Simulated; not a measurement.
**Si2GeN: from a guess to a relaxed structure**

Where does this trial cell of Si2GeN go when cell and atoms are let free?

Program: an electronic-structure code. Level of theory: DFT PBE, scalar-relativistic, plane waves, PAW. These are calculated values, not measurements.

### 1 The system as given

The structure is tetragonal, space group I4/mmm (No. 139). The conventional cell has a = 3.875 Å, b = 3.875 Å, c = 6.955 Å, α = 90.00°, β = 90.00°, γ = 90.00°. Around Si (site symmetry -4m2) lie 4 Ge at 2.60 Å and 4 N at 2.60 Å and 4 Si at 2.74 Å. Ge (site symmetry 4/mmm) has 8 Si at 2.60 Å and 4 N at 2.74 Å in its first shell of neighbours. N (site symmetry 4/mmm) is surrounded by 8 Si at 2.60 Å and 4 Ge at 2.74 Å.

As a file:

```cif
data_structure
_symmetry_space_group_name_H-M 'I4/mmm'
_symmetry_Int_Tables_number 139
_cell_length_a 3.8753
_cell_length_b 3.8753
_cell_length_c 6.9554
_cell_angle_alpha 90.000
_cell_angle_beta 90.000
_cell_angle_gamma 90.000
_cell_volume 104.46
loop_
_atom_site_label
_atom_site_type_symbol
_atom_site_symmetry_multiplicity
_atom_site_Wyckoff_symbol
_atom_site_fract_x
_atom_site_fract_y
_atom_site_fract_z
_atom_site_occupancy
Si1 Si 4 d 0.50000 0.00000 0.25000 1
Ge1 Ge 2 a 0.00000 0.00000 0.00000 1
N1 N 2 b 0.50000 0.50000 0.00000 1
```

Recipe of the guess: species swapped into a database cell of VSnRh2 (I4/mmm, No. 139), with Ge on the V sites, N on the Sn sites and Si on the Rh sites. Its size is a rough estimate.

### 2 A first look at the guess

File input.yaml:

```yaml
crystal:
  lattice:
    - [-1.93765916, 1.93765916, 3.47767869]
    - [1.93765916, -1.93765916, 3.47767869]
    - [1.93765916, 1.93765916, -3.47767869]
  atoms:
    - { symbol: Si, position: [0.25, 0.75, 0.5] }
    - { symbol: Si, position: [0.75, 0.25, 0.5] }
    - { symbol: Ge, position: [0.0, 0.0, 0.0] }
    - { symbol: "N", position: [0.5, 0.5, 0.0] }
basis:
  ecutwfc: 420
kpoints:
  mp_grid: { grid: [6, 6, 6] }
hamiltonian:
  xc: pbe
scf:
  occupations: { method: gaussian, width: 0.1 }
  lower_state_search: "off"
output:
  forces: true
  stress: true
  eigenvalues: true
```

Run with:

```bash
dft run input.yaml --threads 1 --pin off --max-ram 2560MiB --backend cpu --events-out ev --progress --plain --runs-dir out
```

What it wrote, cut to the lines that bear on the results:

```text
Warning: RAYON_NUM_THREADS=1 ignored (pool sized by the plan → 1); use --threads N
[...]
Pseudopotentials: kind: paw
Pseudopotential: Si, paw, valence charge 4, recommended cutoff 420 eV (normal), Si.paw
Pseudopotential: Ge, paw, valence charge 14, recommended cutoff 420 eV (normal), Ge.paw
Pseudopotential: N, paw, valence charge 5, recommended cutoff 420 eV (normal), N.paw
Functional definition: PBE
[...]
Crystal: 4 atoms, lattice volume = 52.228 Å³
Basis set: ecut = 420 eV, 1039 PW (Γ), exchange–correlation on 60×60×60 points (8 copies of the dense FFT grid, shifted against one another)
Bands: 18, of which v1, the nominal top of the filled ones, is band 14 counted from 1 (13 counted from 0)
Symmetry: 16 space group operations
[...]
E sigma→0 (E₀):  -5945.577161 eV
Entropy (-TS):   -0.014913 eV (-3.728 meV/atom)
Fermi energy:    11.358242 eV
[...]
--- Forces (eV/Å), atoms counted from 1 ---
  atom   1  Si     0.00000000    -0.00000000     0.00000000
  atom   2  Si     0.00000000     0.00000000     0.00000000
  atom   3  Ge     0.00000000     0.00000000     0.00000000
  atom   4  N     -0.00000000     0.00000000     0.00000000
[...]
--- Stress (GPa, compression-positive) ---
        4.698230      -0.000000       0.000000
       -0.000000       4.698230       0.000000
       -0.000000       0.000000       5.830307
  P = ⅓ Tr σ = 5.0756 GPa (50.756 kbar)
--- Band table (eV; the first three rows and the last of 30) ---
  k-point 0: bands = ["-13.6918", "-13.6571", "-13.6467", "-13.6467", "-13.6072", "-4.6496", "1.3781", "6.9678", "7.6930", "7.6930", "8.7046", "8.8992", "8.9034", "8.9034", "8.9430", "10.8885", "12.5011", "12.5011"]
[...]
```

Run time: 9 s. Hardware: 1 thread of Intel Xeon at 2.50GHz (Skylake/Cascade Lake), shared host; peak memory 0.35 GiB.

From the probe: pressure 5.1 GPa, largest force 0.00 eV/Å, gap on this mesh none (metal). A guess like this is first relaxed loosely on the coarse mesh.

### 3 Rough relaxation on the coarse mesh

input.yaml, as its differences from that of step 2:

```diff
@@ -23 +23,6 @@
   eigenvalues: true
+relax:
+  adjacent_minimum: "off"
+  f_tol: 0.04
+  max_steps: 70
+  cell: { stress_tol: 0.4 }
```

Run with:

```bash
dft run input.yaml --threads 1 --pin off --max-ram 2560MiB --backend cpu --events-out ev --progress --plain --runs-dir out
```

What it wrote:

```text
Warning: RAYON_NUM_THREADS=1 ignored (pool sized by the plan → 1); use --threads N
Engine: dft, x86_64-unknown-linux-gnu
Pseudopotentials: kind: paw
Pseudopotential: Si, paw, valence charge 4, recommended cutoff 420 eV (normal), Si.paw
Pseudopotential: Ge, paw, valence charge 14, recommended cutoff 420 eV (normal), Ge.paw
Pseudopotential: N, paw, valence charge 5, recommended cutoff 420 eV (normal), N.paw
Functional definition: PBE
  parameter kappa = 0.804
  parameter beta = 0.06672455060314922
  exchange = pbe_x(kappa = kappa, mu = beta*pi^2/3)
  correlation = pbe_c(beta = beta)
Crystal: 4 atoms, lattice volume = 52.228 Å³
Basis set: ecut = 420 eV, 1039 PW (Γ), exchange–correlation on 60×60×60 points (8 copies of the dense FFT grid, shifted against one another)
Bands: 18, of which v1, the nominal top of the filled ones, is band 14 counted from 1 (13 counted from 0)
Symmetry: 16 space group operations
Space group: I4/mmm (ITA 139), of the structure as read, at distance tolerance 3.7e-5 Å
k-points: 30 of 216
Non-local potential: Si, projectors of the file, l = 0: 2, l = 1: 2, l = 2: 2
Non-local potential: Ge, projectors of the file, l = 0: 2, l = 1: 2, l = 2: 3, l = 3: 1
Non-local potential: N, projectors of the file, l = 0: 2, l = 1: 2, l = 2: 1
PAW form: soft (Blöchl's): semilocal exchange-correlation on the pseudo side does not see the compensation charge
PAW one-centre angular grid: Si, 110 points (default); XC on 64 Gauss nodes
PAW one-centre angular grid: Ge, 590 points (default); XC on 64 Gauss nodes
PAW one-centre angular grid: N, 110 points (default); XC on 64 Gauss nodes
Initial density: superposition of atomic densities (neutral atoms: chi_scale 0, normalization atom), corrected by the library's trained network
Initial wavefunctions: pseudopotential atomic-orbital guess
Functional: x = pbe(κ = 0.804, μ = 0.2195149727645171), c = pbe(β = 0.06672455060314922)
SCF iter   1: F=—  HF=-5945.601314 eV  |F-HF|=—  |Δ(HF+E_count)|=         —  Δρ=1.15e-2  dr2=1.15e-1  ethr=1.77e-3  ⟨swp⟩=5.5  Hψ=2800  notcnv=0
preconditioner: auto → Kerker (q_TF=auto, 2.444 Å⁻¹)  [metal: Δε(μ)=0.063 eV  Ē_g=15.593 eV  σ=0.100 eV  W_gap=0.31  n_scr=14 (ndim 8)  ℏωp=26.7 eV  f_vac=0.000  D(μ)=2.56/eV (n_scr^D=22)]
SCF iter   2: F=—  HF=-5945.588947 eV  |F-HF|=—  |Δ(HF+E_count)|=   1.24e-2  Δρ=5.28e-3  dr2=2.78e-2  ethr=4.25e-4  ⟨swp⟩=1.0  Hψ=780  notcnv=0
SCF iter   3: F=—  HF=-5945.584740 eV  |F-HF|=—  |Δ(HF+E_count)|=   4.21e-3  Δρ=7.44e-4  dr2=4.20e-4  ethr=1.03e-4  ⟨swp⟩=1.6  Hψ=565  notcnv=0
SCF iter   4: F=—  HF=-5945.584616 eV  |F-HF|=—  |Δ(HF+E_count)|=   1.25e-4  Δρ=1.08e-4  dr2=5.36e-6  ethr=1.56e-6  ⟨swp⟩=2.2  Hψ=758  notcnv=0
SCF iter   5: F=—  HF=-5945.584617 eV  |F-HF|=—  |Δ(HF+E_count)|=   1.06e-6  Δρ=2.97e-5  dr2=3.62e-7  ethr=1.98e-8  ⟨swp⟩=2.8  Hψ=982  notcnv=0
SCF iter   6: F=—  HF=-5945.584617 eV  |F-HF|=—  |Δ(HF+E_count)|=   6.15e-8  Δρ=1.21e-5  dr2=4.60e-8  ethr=3.70e-10  ⟨swp⟩=5.6  Hψ=2461  notcnv=0
SCF iter   7: F=-5945.584617 eV  HF=-5945.584617 eV  |F-HF|=4.62e-10  |Δ(HF+E_count)|=   7.32e-8  Δρ=2.50e-6  dr2=1.81e-9  ethr=1.70e-10  ⟨swp⟩=4.0  Hψ=1686  notcnv=0
SCF 1 converged in 7 iterations: F = -5945.584617 eV  dr2 = 1.81e-9
relax step   1: F+E_penalty+E_count = -5945.58461677 eV  Δ(F+E_penalty+E_count) = +0.000e0 eV  max|allowed force component| = 3.469e-18 eV/Å  Δτ_max = 0.0000 Å  P = +5.076 GPa  Ω = 52.228 Å³  (7 SCF iters, dr2 threshold 1.00e-7 eV, accepted)
Crystal: 4 atoms, lattice volume = 54.306 Å³
Basis set: ecut = 420 eV, 1071 PW (Γ), exchange–correlation on 60×60×60 points (8 copies of the dense FFT grid, shifted against one another)
Initial density: handed on by an earlier stage of this run
Initial wavefunctions: those handed on with the density
iter 1 solved again at ethr=6.14e-6 eV; its pass at ethr=3.10e-3 eV (dr2=1.66e-3 eV) is discarded
SCF iter   1: F=—  HF=-5945.622539 eV  |F-HF|=—  |Δ(HF+E_count)|=         —  Δρ=1.78e-3  dr2=1.67e-3  ethr=6.14e-6  ⟨swp⟩=1.0  Hψ=3149  notcnv=0
preconditioner: auto → Kerker (q_TF=auto, 2.428 Å⁻¹)  [metal: Δε(μ)=0.017 eV  Ē_g=15.437 eV  σ=0.100 eV  W_gap=0.10  n_scr=14 (ndim 8)  ℏωp=26.2 eV  f_vac=0.000  D(μ)=2.77/eV (n_scr^D=22)]
SCF iter   2: F=—  HF=-5945.622349 eV  |F-HF|=—  |Δ(HF+E_count)|=   1.90e-4  Δρ=1.09e-3  dr2=6.90e-4  ethr=6.14e-6  ⟨swp⟩=1.0  Hψ=540  notcnv=0
SCF iter   3: F=—  HF=-5945.622200 eV  |F-HF|=—  |Δ(HF+E_count)|=   1.50e-4  Δρ=1.55e-4  dr2=1.05e-5  ethr=2.56e-6  ⟨swp⟩=2.6  Hψ=805  notcnv=0
SCF iter   4: F=—  HF=-5945.622191 eV  |F-HF|=—  |Δ(HF+E_count)|=   8.82e-6  Δρ=6.77e-5  dr2=1.24e-6  ethr=3.87e-8  ⟨swp⟩=2.0  Hψ=928  notcnv=0
iter 5 did not close the SCF: its close was put off for the readings that it lacked (scf_convergence_deferred on its scf_iter line)
SCF iter   5: F=-5945.622190 eV  HF=-5945.622191 eV  |F-HF|=3.93e-8  |Δ(HF+E_count)|=   3.60e-7  Δρ=2.05e-5  dr2=1.45e-7  ethr=4.60e-9  ⟨swp⟩=2.0  Hψ=690  notcnv=0
SCF iter   6: F=-5945.622191 eV  HF=-5945.622191 eV  |F-HF|=1.98e-9  |Δ(HF+E_count)|=   2.97e-9  Δρ=3.73e-6  dr2=5.06e-9  ethr=5.38e-10  ⟨swp⟩=2.1  Hψ=1832  notcnv=0
SCF 2 converged in 6 iterations: F = -5945.622191 eV  dr2 = 5.06e-9
relax step   2: F+E_penalty+E_count = -5945.62219052 eV  Δ(F+E_penalty+E_count) = -3.757e-2 eV  max|allowed force component| = 3.296e-17 eV/Å  Δτ_max = 0.0000 Å  P = +0.861 GPa  Ω = 54.306 Å³  energy of the carried Pulay correction = -2.464e-3 eV  (6 SCF iters, dr2 threshold 4.00e-7 eV, accepted)
Crystal: 4 atoms, lattice volume = 55.040 Å³
Basis set: ecut = 420 eV, 1081 PW (Γ), exchange–correlation on 60×60×60 points (8 copies of the dense FFT grid, shifted against one another)
iter 1 solved again at ethr=7.05e-6 eV; its pass at ethr=3.10e-3 eV (dr2=1.90e-3 eV) is discarded
SCF iter   1: F=—  HF=-5945.636625 eV  |F-HF|=—  |Δ(HF+E_count)|=         —  Δρ=1.93e-3  dr2=1.90e-3  ethr=7.05e-6  ⟨swp⟩=2.0  Hψ=3294  notcnv=0
preconditioner: auto → Kerker (q_TF=auto, 2.423 Å⁻¹)  [metal: Δε(μ)=0.064 eV  Ē_g=15.393 eV  σ=0.100 eV  W_gap=0.35  n_scr=14 (ndim 8)  ℏωp=26.0 eV  f_vac=0.000  D(μ)=2.44/eV (n_scr^D=14)]
SCF iter   2: F=—  HF=-5945.636363 eV  |F-HF|=—  |Δ(HF+E_count)|=   2.63e-4  Δρ=1.10e-3  dr2=7.37e-4  ethr=7.04e-6  ⟨swp⟩=1.0  Hψ=540  notcnv=0
SCF iter   3: F=—  HF=-5945.636170 eV  |F-HF|=—  |Δ(HF+E_count)|=   1.92e-4  Δρ=1.61e-4  dr2=1.21e-5  ethr=2.73e-6  ⟨swp⟩=2.4  Hψ=759  notcnv=0
SCF iter   4: F=—  HF=-5945.636171 eV  |F-HF|=—  |Δ(HF+E_count)|=   2.08e-7  Δρ=5.79e-5  dr2=1.28e-6  ethr=4.49e-8  ⟨swp⟩=2.0  Hψ=938  notcnv=0
iter 5 did not close the SCF: its close was put off for the readings that it lacked (scf_convergence_deferred on its scf_iter line)
SCF iter   5: F=-5945.636169 eV  HF=-5945.636169 eV  |F-HF|=1.46e-8  |Δ(HF+E_count)|=   1.78e-6  Δρ=1.98e-5  dr2=1.94e-7  ethr=4.74e-9  ⟨swp⟩=2.0  Hψ=885  notcnv=0
SCF iter   6: F=-5945.636169 eV  HF=-5945.636169 eV  |F-HF|=7.49e-10  |Δ(HF+E_count)|=   3.81e-8  Δρ=4.53e-6  dr2=1.03e-8  ethr=7.17e-10  ⟨swp⟩=2.1  Hψ=1873  notcnv=0
SCF 3 converged in 6 iterations: F = -5945.636169 eV  dr2 = 1.03e-8
relax step   3: F+E_penalty+E_count = -5945.63616888 eV  Δ(F+E_penalty+E_count) = -1.398e-2 eV  max|allowed force component| = 2.776e-17 eV/Å  Δτ_max = 0.0000 Å  P = -0.458 GPa  Ω = 55.040 Å³  energy of the carried Pulay correction = -3.271e-3 eV  (6 SCF iters, dr2 threshold 4.00e-7 eV, accepted)
[... from here on, the SCF cycles and remarks between the steps are left out ...]
relax step   4: F+E_penalty+E_count = -5945.66679884 eV  Δ(F+E_penalty+E_count) = -3.063e-2 eV  max|allowed force component| = 1.041e-17 eV/Å  Δτ_max = 0.0000 Å  P = -0.773 GPa  Ω = 55.222 Å³  energy of the carried Pulay correction = -3.414e-3 eV  (6 SCF iters, dr2 threshold 4.00e-7 eV, accepted)
relax step   5: F+E_penalty+E_count = -5945.75371333 eV  Δ(F+E_penalty+E_count) = -8.691e-2 eV  max|allowed force component| = 3.816e-17 eV/Å  Δτ_max = 0.0000 Å  P = -0.643 GPa  Ω = 55.030 Å³  energy of the carried Pulay correction = -3.031e-3 eV  (6 SCF iters, dr2 threshold 4.00e-7 eV, accepted)
relax step   6: F+E_penalty+E_count = -5945.83022477 eV  Δ(F+E_penalty+E_count) = -7.651e-2 eV  max|allowed force component| = 3.469e-17 eV/Å  Δτ_max = 0.0000 Å  P = +0.724 GPa  Ω = 54.331 Å³  energy of the carried Pulay correction = -2.051e-3 eV  (6 SCF iters, dr2 threshold 4.00e-7 eV, accepted)
relax step   7: F+E_penalty+E_count = -5945.94501824 eV  Δ(F+E_penalty+E_count) = -1.148e-1 eV  max|allowed force component| = 3.469e-17 eV/Å  Δτ_max = 0.0000 Å  P = +0.705 GPa  Ω = 54.022 Å³  energy of the carried Pulay correction = -1.520e-3 eV  (6 SCF iters, dr2 threshold 4.00e-7 eV, accepted)
relax step   8: F+E_penalty+E_count = -5946.04096369 eV  Δ(F+E_penalty+E_count) = -9.595e-2 eV  max|allowed force component| = 2.082e-17 eV/Å  Δτ_max = 0.0000 Å  P = +0.933 GPa  Ω = 53.482 Å³  energy of the carried Pulay correction = -7.094e-4 eV  (6 SCF iters, dr2 threshold 4.00e-7 eV, accepted)
relax step   9: F+E_penalty+E_count = -5946.09863285 eV  Δ(F+E_penalty+E_count) = -5.767e-2 eV  max|allowed force component| = 1.908e-17 eV/Å  Δτ_max = 0.0000 Å  P = +1.136 GPa  Ω = 53.032 Å³  energy of the carried Pulay correction = +1.043e-6 eV  (6 SCF iters, dr2 threshold 4.00e-7 eV, accepted)
relax step  10: F+E_penalty+E_count = -5946.10030844 eV  Δ(F+E_penalty+E_count) = -1.676e-3 eV  max|allowed force component| = 1.735e-17 eV/Å  Δτ_max = 0.0000 Å  P = -0.595 GPa  Ω = 53.598 Å³  energy of the carried Pulay correction = -6.303e-4 eV  (6 SCF iters, dr2 threshold 4.00e-7 eV, accepted)
relax step  11: F+E_penalty+E_count = -5946.10108671 eV  Δ(F+E_penalty+E_count) = -7.783e-4 eV  max|allowed force component| = 3.123e-17 eV/Å  Δτ_max = 0.0000 Å  P = -0.015 GPa  Ω = 53.391 Å³  energy of the carried Pulay correction = -3.957e-4 eV  (6 SCF iters, dr2 threshold 4.00e-7 eV, accepted)
relax step  12: F+E_penalty+E_count = -5946.31586017 eV  Δ(F+E_penalty+E_count) = -2.148e-1 eV  max|allowed force component| = 2.429e-17 eV/Å  Δτ_max = 0.0000 Å  P = +3.462 GPa  Ω = 53.391 Å³  stress off target by 9.39e0 GPa  SCF on the basis re-selected at this cell (its energy is not comparable with the rows above)  (7 SCF iters)
relax step  13: F+E_penalty+E_count = -5946.39437656 eV  Δ(F+E_penalty+E_count) = -7.852e-2 eV  max|allowed force component| = 6.765e-17 eV/Å  Δτ_max = 0.0000 Å  P = +1.671 GPa  Ω = 54.514 Å³  energy of the carried Pulay correction = -1.530e-3 eV  (6 SCF iters, dr2 threshold 4.00e-7 eV, accepted)
relax step  14: F+E_penalty+E_count = -5946.41695092 eV  Δ(F+E_penalty+E_count) = -2.257e-2 eV  max|allowed force component| = 1.908e-17 eV/Å  Δτ_max = 0.0000 Å  P = +0.235 GPa  Ω = 55.617 Å³  energy of the carried Pulay correction = -3.226e-3 eV  (6 SCF iters, dr2 threshold 4.00e-7 eV, accepted)
relax step  15: F+E_penalty+E_count = -5946.41775433 eV  Δ(F+E_penalty+E_count) = -8.034e-4 eV  max|allowed force component| = 3.816e-17 eV/Å  Δτ_max = 0.0000 Å  P = -0.038 GPa  Ω = 56.062 Å³  energy of the carried Pulay correction = -3.997e-3 eV  (6 SCF iters, dr2 threshold 4.00e-7 eV, accepted)
relax step  16: F+E_penalty+E_count = -5946.41835463 eV  Δ(F+E_penalty+E_count) = -6.003e-4 eV  max|allowed force component| = 3.123e-17 eV/Å  Δτ_max = 0.0000 Å  P = +0.016 GPa  Ω = 55.946 Å³  energy of the carried Pulay correction = -3.790e-3 eV  (6 SCF iters, dr2 threshold 4.00e-7 eV, accepted)
Basis set: ecut = 420 eV, 1085 PW (Γ), exchange–correlation on 80×80×80 points (8 copies of the dense FFT grid, shifted against one another)
iter 1 solved again at ethr=8.59e-7 eV; its pass at ethr=3.10e-3 eV (dr2=2.32e-4 eV) is discarded
SCF iter   1: F=—  HF=-5946.422677 eV  |F-HF|=—  |Δ(HF+E_count)|=         —  Δρ=1.29e-3  dr2=3.54e-5  ethr=8.59e-7  ⟨swp⟩=2.1  Hψ=4013  notcnv=0
preconditioner: auto → Kerker (q_TF=auto, 2.416 Å⁻¹)  [metal: Δε(μ)=0.027 eV  Ē_g=15.523 eV  σ=0.100 eV  W_gap=0.15  n_scr=10 (ndim 8)  ℏωp=25.8 eV  f_vac=0.000  D(μ)=1.41/eV (n_scr^D=10)]
SCF iter   2: F=—  HF=-5946.424699 eV  |F-HF|=—  |Δ(HF+E_count)|=   2.02e-3  Δρ=6.51e-4  dr2=7.45e-6  ethr=1.31e-7  ⟨swp⟩=1.5  Hψ=608  notcnv=0
SCF iter   3: F=—  HF=-5946.425395 eV  |F-HF|=—  |Δ(HF+E_count)|=   6.96e-4  Δρ=3.68e-5  dr2=5.91e-8  ethr=2.76e-8  ⟨swp⟩=2.0  Hψ=777  notcnv=0
SCF iter   4: F=—  HF=-5946.425396 eV  |F-HF|=—  |Δ(HF+E_count)|=   1.71e-6  Δρ=4.76e-6  dr2=6.94e-9  ethr=2.19e-10  ⟨swp⟩=2.0  Hψ=937  notcnv=0
iter 5 did not close the SCF: its close was put off for the readings that it lacked (scf_convergence_deferred on its scf_iter line)
SCF iter   5: F=-5946.425396 eV  HF=-5946.425396 eV  |F-HF|=4.33e-9  |Δ(HF+E_count)|=   1.32e-8  Δρ=2.56e-6  dr2=2.07e-9  ethr=2.57e-11  ⟨swp⟩=2.0  Hψ=903  notcnv=0
SCF iter   6: F=-5946.425396 eV  HF=-5946.425396 eV  |F-HF|=1.51e-10  |Δ(HF+E_count)|=   5.06e-9  Δρ=4.54e-7  dr2=1.58e-10  ethr=7.67e-12  ⟨swp⟩=2.0  Hψ=1847  notcnv=0
SCF 17 converged in 6 iterations: F = -5946.425396 eV  dr2 = 1.58e-10
relax step  17: F+E_penalty+E_count = -5946.42539626 eV  Δ(F+E_penalty+E_count) = -7.042e-3 eV  max|allowed force component| = 2.429e-17 eV/Å  Δτ_max = 0.0000 Å  P = +0.103 GPa  Ω = 55.946 Å³  stress off target by 2.90e-1 GPa  SCF on the basis re-selected at this cell (its energy is not comparable with the rows above)  (6 SCF iters)
basis re-selected at this cell: Δ(F+E_penalty+E_count) = -7.042e-3 eV, ΔP = +0.087 GPa vs the last step (what re-selecting the basis moved, of the pressure what is left beyond the Pulay correction that the steps carried, after the strain that the cell walked since its last selection, with what the two solves' SCF thresholds leave and, on support functions, any second-order correction that the steps lacked; it is no measure of the basis error at this ecutwfc). The dense FFT grid was sized anew with the basis: this SCF ran on 40×40×40 points, the steps before it on 36×36×36, so part of this shift can come from that change (see relax.cell in the input reference). This SCF's stress stands 2.90e-1 GPa from its target on what of the cell is left free (relax.cell.stress_tol is 4.00e-1 GPa) and its largest allowed force component is 2.43e-17 eV/Å (relax.f_tol is 4.00e-2 eV/Å): within both
SCF converged after 6 iterations
Free energy (F): -5946.425396 eV
Harris-Foulkes:  -5946.425396 eV  (|F-HF|=1.51e-10)
Internal energy: -5946.418316 eV  (E = F + TS)
E sigma→0 (E₀):  -5946.421856 eV
Entropy (-TS):   -0.007080 eV (-1.770 meV/atom)
Fermi energy:    10.095918 eV
--- Per-component energies (eV) ---
  E_band       = -75.968989
  E_kinetic    = 314.688510
  E_local      = -2749.269893  (includes V_loc(G=0)·N_el)
  E_nonlocal   = 514.008693
  E_hartree    = 1203.233610
  E_xc         = -245.469428
  E_vxc        = -233.558851  (∫ρ·V_xc dr)
  E_paw        = -3167.124859  (= ΣΔE_a)
  E_vpaw       = -328.304497  (= ΣTr[D̂ρ^β])
  E_aug_tail   = 0.000304  (compensation charges beyond the density's cutoff)
  E_ewald      = -1816.485253
  E_smearing   = -0.007080  (= −TS)
  E_closure    = 0.000000  (closes the sum)
  Σ components = -5946.425396   (vs F -5946.425396, Δ=0.00e0)
--- Forces (eV/Å), atoms counted from 1 ---
  atom   1  Si    -0.00000000    -0.00000000     0.00000000
  atom   2  Si     0.00000000    -0.00000000     0.00000000
  atom   3  Ge     0.00000000     0.00000000     0.00000000
  atom   4  N      0.00000000     0.00000000     0.00000000
  max |Σ_I F_I| component: 4.86e-17 eV/Å
--- Stress (GPa, compression-positive) ---
        0.009142       0.000000       0.000000
        0.000000       0.009142       0.000000
        0.000000       0.000000       0.289600
  P = ⅓ Tr σ = 0.1026 GPa (1.026 kbar)
--- Band table (eV; the first three rows and the last of 30) ---
  k-point 0: bands = ["-14.6681", "-14.6645", "-14.6459", "-14.6459", "-14.6293", "-5.3199", "-1.2845", "3.3785", "5.0724", "7.2499", "7.2499", "8.4247", "8.4247", "9.8674", "10.7906", "13.5086", "13.5582", "16.0214"]
  k-point 1: bands = ["-14.6581", "-14.6573", "-14.6485", "-14.6483", "-14.6370", "-4.7935", "-0.8825", "3.6212", "4.0478", "6.1349", "6.1378", "6.1983", "9.6684", "11.1503", "12.4387", "13.2710", "14.0912", "15.2774"]
  k-point 2: bands = ["-14.6569", "-14.6532", "-14.6532", "-14.6465", "-14.6349", "-3.5568", "0.0972", "3.5555", "4.1691", "4.2344", "4.7215", "5.9926", "6.6824", "10.0167", "10.9272", "12.7980", "14.5722", "14.5823"]
  k-point 29: bands = ["-14.6682", "-14.6638", "-14.6457", "-14.6457", "-14.6292", "-4.8104", "-2.6611", "3.5846", "6.6666", "6.6666", "8.0735", "9.4252", "9.4252", "9.8926", "10.3545", "12.6323", "13.0288", "15.2041"]
--- Relaxed structure (15 steps of the walk, 15 accepted, 2 SCFs on fresh bases) ---
  F+E_penalty+E_count = -5946.42539626 eV   max|allowed force component| = 2.429e-17 eV/Å   (the final SCF, on the basis selected at the relaxed cell)
  cell:  # Å, volume = 55.9457 Å³
    - [-1.6886056488910821, 1.6886056488910821, 4.905128878461286]
    - [1.6886056488910821, -1.6886056488910821, 4.905128878461286]
    - [1.6886056488910821, 1.6886056488910821, -4.905128878461286]
  atoms:
    - { symbol: Si, position: [0.25, 0.75, 0.5] }
    - { symbol: Si, position: [0.75, 0.25, 0.5] }
    - { symbol: Ge, position: [1.078774480243954e-34, 3.4903570949019197e-34, 4.559633460396778e-34] }
    - { symbol: N, position: [0.5, 0.5, 1.3355693006241237e-34] }
```

It took 2.3 min on 1 thread of Intel Xeon at 2.50GHz (Skylake/Cascade Lake), shared host; peak memory 0.41 GiB.

Step by step:

```csv
step,energy from step 1 (eV/cell),largest force component (eV/Å),pressure (GPa),volume (Å³)
1,0.0000,0.0000,5.08,52.23
2,-0.0376,0.0000,0.86,54.31
3,-0.0516,0.0000,-0.46,55.04
4,-0.0822,0.0000,-0.77,55.22
5,-0.1691,0.0000,-0.64,55.03
6,-0.2456,0.0000,0.72,54.33
7,-0.3604,0.0000,0.71,54.02
8,-0.4563,0.0000,0.93,53.48
9,-0.5140,0.0000,1.14,53.03
10,-0.5157,0.0000,-0.60,53.60
11,-0.5165,0.0000,-0.01,53.39
12,-0.7312,0.0000,3.46,53.39
13,-0.8098,0.0000,1.67,54.51
14,-0.8323,0.0000,0.23,55.62
15,-0.8331,0.0000,-0.04,56.06
16,-0.8337,0.0000,0.02,55.95
17,-0.8408,0.0000,0.10,55.95
```

Step 1 is the start. Steps 12, 17 each repeat the geometry before them on a plane-wave basis chosen anew, so the energy can jump there without any move.

Lengths and angles in the start's conventional setting:

|  | before | after | change |
| --- | --- | --- | --- |
| a (Å) | 3.875 | 3.377 | -12.9 % |
| b (Å) | 3.875 | 3.377 | -12.9 % |
| c (Å) | 6.955 | 9.810 | +41.0 % |
| volume (Å³/atom) | 13.06 | 13.99 | +7.1 % |
| shortest distance (Å) | 2.603 | 2.388 | -8.3 % |
| space group (0.01 Å) | I4/mmm | I4/mmm | same |

The run keeps the 16 symmetry operations of the start, so it could not have lowered the symmetry.

[end of part 1 of 2]
